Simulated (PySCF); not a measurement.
# [Sr3S]+: doublet, from a T-shaped start

The runs use PySCF 2.14.0; PBE0, basis S def2-SVP, Sr def2-SVP with ECP28, scalar-relativistic core potentials, no spin–orbit coupling, density fitting.

## Step 1: Starting geometry

4 atoms, charge 1, spin multiplicity 2.

Bond lengths: S1–Sr2 2.822 Å, S1–Sr3 2.822 Å, S1–Sr4 2.822 Å. Angles: Sr2–S1–Sr3 88.0°, Sr2–S1–Sr4 88.0°, Sr3–S1–Sr4 176.0°.

Z-matrix (Å, degrees; charge 1 multiplicity 2):
```
S
Sr 1 2.8224
Sr 1 2.8224 2 88.00
Sr 1 2.8224 2 88.00 3 180.00
```

## Step 2: First SCF at the start

The steps below are one call of a driver around PySCF. For each, scf.py gives the equivalent set-up of the SCF; relaxations use the driver's own optimiser. After this first run the driver tries any further starts and a stability analysis.

Input file scf.py:

```python
from pyscf import gto, scf, dft
mol = gto.M(atom='''
S      0.000000     0.000000     0.000000
Sr     0.000000     0.000000     2.822400
Sr     2.820700     0.000000     0.098500
Sr    -2.820700     0.000000     0.098500''',
    basis={'S': 'def2-SVP', 'Sr': 'def2-SVP'},
    ecp={'Sr': 'def2-SVP'},
    charge=1, spin=1)
mf = dft.UKS(mol, xc='PBE0')
mf.grids.atom_grid = (50, 194)
aux = {'S': 'def2-universal-JKFIT', 'Sr': 'def2-universal-JKFIT'}
mf = mf.density_fit(auxbasis=aux)
mf.conv_tol = 1e-08
mf.diis_space = 10
mf.max_cycle = 60
mf.init_guess = 'minao'
mf.verbose = 4
mf.kernel()
```

On the command line:

```sh
$ OMP_NUM_THREADS=2 python axn.py task.json out
```

What wall time should one allow on 2 threads of Intel Xeon 6975P-C (Granite Rapids), shared host?

About 11 s.
